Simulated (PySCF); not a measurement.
# C6H4F2 (1,2-difluorobenzene): levels of theory compared

Aim: a comparison of 6 runs (HF/STO-3G, HF/3-21G, B2PLYP/6-31G*, B3LYP/6-31G*, wB97M-V/6-31G*, SCS-MP2/6-31G*) of C6H4F2 (1,2-difluorobenzene). 

The results are computed with PySCF 2.14.0.

1 further run of the same task is left out (set aside as unsound or not needed).

## 1. The structure to begin with

The species is C6H4F2 (12 atoms), meant as a singlet with charge 0. SMILES: `Fc1ccccc1F`. One bond was lengthened or shortened from a relaxed shape.

Bond lengths: F1–C2 1.332 Å, C2–C3 1.379 Å, C3–C4 1.388 Å, C4–C5 1.386 Å, C5–C6 1.388 Å, C2–C7 1.387 Å, C6–C7 1.379 Å, C7–F8 1.332 Å, C3–H9 1.246 Å, C4–H10 1.083 Å, C5–H11 1.083 Å, C6–H12 1.083 Å. Some angles: F1–C2–C3 120.4°, F1–C2–C7 119.2°, C3–C2–C7 120.4°, C2–C3–C4 119.4°, C3–C4–C5 120.2°, C4–C5–C6 120.2°, C5–C6–C7 119.4°, C2–C7–C6 120.4°, C2–C7–F8 119.2°, C6–C7–F8 120.4°.

## 2. The energy at HF/STO-3G (run 1)

job.py reads:

```python
from pyscf import gto, scf

mol = gto.M(
    atom='''
F      0.792555    -2.516223     4.127755
C      0.322788    -1.285652     1.982765
C      1.603890     0.911929     1.413504
C      1.081475     2.159753    -0.832738
C     -0.711440     1.203948    -2.485927
C     -1.995812    -1.007277    -1.905951
C     -1.470581    -2.241911     0.328877
F     -2.679590    -4.367418     0.925954
H      3.203161     1.719518     2.940168
H      2.084296     3.885507    -1.284723
H     -1.119678     2.177290    -4.239253
H     -3.405906    -1.798278    -3.161089
''',
    charge=0,
    unit='bohr',
    verbose=4,
    max_memory=1860,
    basis='sto-3g',
)

mf = scf.RHF(mol)
mf.conv_tol = 1e-10
mf.kernel()
if not mf.converged:
    mf = mf.newton().run(mf.mo_coeff, mf.mo_occ)

energy = mf.e_tot
print('E(%s) = %.9f' % ('HF', energy))
```

Command:

```
$ OMP_NUM_THREADS=1 python job.py
```

What it wrote:

```text
PySCF version 2.14.0

[... 68 lines left out ...]
converged SCF energy = -422.785936950393
E(HF) = -422.785936950
```

Wall time 1.2 s (1 thread of Intel Xeon at 2.70GHz, shared host); peak memory 0.1 GiB.

## 3. A single-point energy at HF/3-21G (run 2)

run.py reads:

```python
from pyscf import gto

molecule = gto.Mole()
molecule.atom = [
    ('F', (0.419402, -1.331528, 2.184314)),
    ('C', (0.170812, -0.680338, 1.049234)),
    ('C', (0.848742, 0.482572, 0.747994)),
    ('C', (0.572292, 1.142892, -0.440666)),
    ('C', (-0.376478, 0.637102, -1.315496)),
    ('C', (-1.056138, -0.533028, -1.008586)),
    ('C', (-0.778198, -1.186368, 0.174034)),
    ('F', (-1.417978, -2.311138, 0.489994)),
    ('H', (1.695040, 0.909930, 1.555870)),
    ('H', (1.102962, 2.056122, -0.679846)),
    ('H', (-0.592508, 1.152172, -2.243316)),
    ('H', (-1.802328, -0.951608, -1.672776)),
]
molecule.basis = '3-21g'
molecule.max_memory = 1860
molecule.charge = 0
molecule.verbose = 3
molecule.build()

myscf = molecule.RHF()
myscf.conv_tol = 1e-10
myscf.kernel()
if not myscf.converged:
    myscf = myscf.newton().run(myscf.mo_coeff, myscf.mo_occ)

e_final = myscf.e_tot
print('E = %.10f Eh' % e_final)
```

Command:

```
$ OMP_NUM_THREADS=1 python run.py
```

What it wrote:

```text
converged SCF energy = -426.040689691236
E = -426.0406896912 Eh
```

Wall time 1.8 s (1 thread of Intel Xeon at 2.70GHz, shared host); peak memory 0.16 GiB.

Run 3 isn't shown in full; the table further down has it.

## 4. A single-point energy at B3LYP/6-31G(d) (spherical functions) (run 4)

calc.py reads:

```python
from pyscf import gto, dft

system = gto.Mole()
system.atom = '''
F      0.792555    -2.516223     4.127755
C      0.322788    -1.285652     1.982765
C      1.603890     0.911929     1.413504
C      1.081475     2.159753    -0.832738
C     -0.711440     1.203948    -2.485927
C     -1.995812    -1.007277    -1.905951
C     -1.470581    -2.241911     0.328877
F     -2.679590    -4.367418     0.925954
H      3.203161     1.719518     2.940168
H      2.084296     3.885507    -1.284723
H     -1.119678     2.177290    -4.239253
H     -3.405906    -1.798278    -3.161089
'''
system.verbose = 4
system.unit = 'bohr'
system.spin = 0
system.max_memory = 1860
system.basis = '6-31g*'
system.build()

myscf = dft.RKS(system, xc='b3lyp')
myscf.conv_tol = 1e-10
myscf.grids.level = 5
myscf.kernel()
if not myscf.converged:
    myscf = myscf.newton().run(myscf.mo_coeff, myscf.mo_occ)

e_tot = myscf.e_tot
print(f'total energy: {e_tot:.8f} hartree')
```

Command:

```
$ OMP_NUM_THREADS=1 python calc.py
```

What it wrote:

```text
PySCF version 2.14.0

[... 82 lines left out ...]
converged SCF energy = -430.689206860484
total energy: -430.68920686 hartree
```

It took 48 s on 1 thread of Intel Xeon at 2.70GHz, shared host; peak memory 0.68 GiB.

Run 5 isn't shown in full; the table further down has it.

## 5. The energy at SCS-MP2/6-31G(d) (spherical functions) (run 6)

input.py reads:

```python
from pyscf import gto, mp

mol = gto.M(
    atom='''
F      0.792555    -2.516223     4.127755
C      0.322788    -1.285652     1.982765
C      1.603890     0.911929     1.413504
C      1.081475     2.159753    -0.832738
C     -0.711440     1.203948    -2.485927
C     -1.995812    -1.007277    -1.905951
C     -1.470581    -2.241911     0.328877
F     -2.679590    -4.367418     0.925954
H      3.203161     1.719518     2.940168
H      2.084296     3.885507    -1.284723
H     -1.119678     2.177290    -4.239253
H     -3.405906    -1.798278    -3.161089
''',
    unit='bohr',
    basis='6-31g*',
    verbose=3,
    max_memory=1860,
)

mf = mol.RHF()
mf.conv_tol = 1e-10
mf.kernel()
if not mf.converged:
    mf = mf.newton().run(mf.mo_coeff, mf.mo_occ)

pt = mp.MP2(mf, frozen=8).run()
e_tot = mf.e_tot + 1.2 * pt.e_corr_os + pt.e_corr_ss / 3
print('E(%s) = %.9f' % ('SCS-MP2', e_tot))
```

Command:

```
$ OMP_NUM_THREADS=1 python input.py
```

What it wrote:

```text
converged SCF energy = -428.379672859387
E(RMP2) = -429.461120358352  E_corr = -1.08144749896572
E(SCS-RMP2) = -429.419428285786  E_corr = -1.03975542639972
E(SCS-MP2) = -429.419428286
```

It took 6.9 s on 1 thread of Intel Xeon at 2.70GHz, shared host; peak memory 0.45 GiB.

## 6. All runs side by side

| run | level | frozen core orbitals | integration grid | energy (Eh) | dipole moment (D) of the reference | HOMO energy (eV) | LUMO energy (eV) | wall time |
| --- | --- | --- | --- | --- | --- | --- | --- | --- |
| 1 | HF/STO-3G | – | – | -422.785937 | 1.62 | -7.27 | 6.96 | 1.2 s |
| 2 | HF/3-21G | – | – | -426.040690 | 3.30 | -9.59 | 3.38 | 1.8 s |
| 3 | B2PLYP/6-31G* (spherical functions) | 8 | 5 | -430.281173 | 2.53 | -7.84 | 1.25 | 45 s |
| 4 | B3LYP/6-31G* (spherical functions) | – | 5 | -430.689207 | 2.16 | -6.70 | -0.28 | 48 s |
| 5 | wB97M-V/6-31G* (spherical functions) | – | 5 | -430.556265 | 2.21 | -9.05 | 2.01 | 4.4 min |
| 6 | SCS-MP2/6-31G* (spherical functions) | 8 | – | -429.419428 | 2.92 | -9.34 | 3.46 | 6.9 s |

## 7. What came out

| quantity | value |
| --- | --- |
| run 6: total energy | -429.41943 Eh |
| run 6: dipole moment (Hartree–Fock density) | 2.92 D |
| run 6: HOMO energy (Hartree–Fock orbitals) | -9.34 eV |
| run 6: LUMO energy (Hartree–Fock orbitals) | 3.46 eV |
| run 6: HOMO–LUMO gap (Hartree–Fock orbitals) | 12.79 eV |
| run 6: correlation energy (8 core orbitals frozen) | -1039.8 mEh |

Over runs 1, 2, 3, 4, 5 the dipole moment (its size) runs from 1.62 D (HF/STO-3G) to 3.30 D (HF/3-21G). Over runs 1, 2, 3, 4, 5 the HOMO–LUMO gap runs from 6.43 eV (B3LYP/6-31G*) to 14.23 eV (HF/STO-3G). The two ends differ in method and basis. Totals of different functionals can't be ranked against each other. In run 1 the basis is minimal, so the values are rough. All runs together took 6.1 min, the longest 4.4 min.
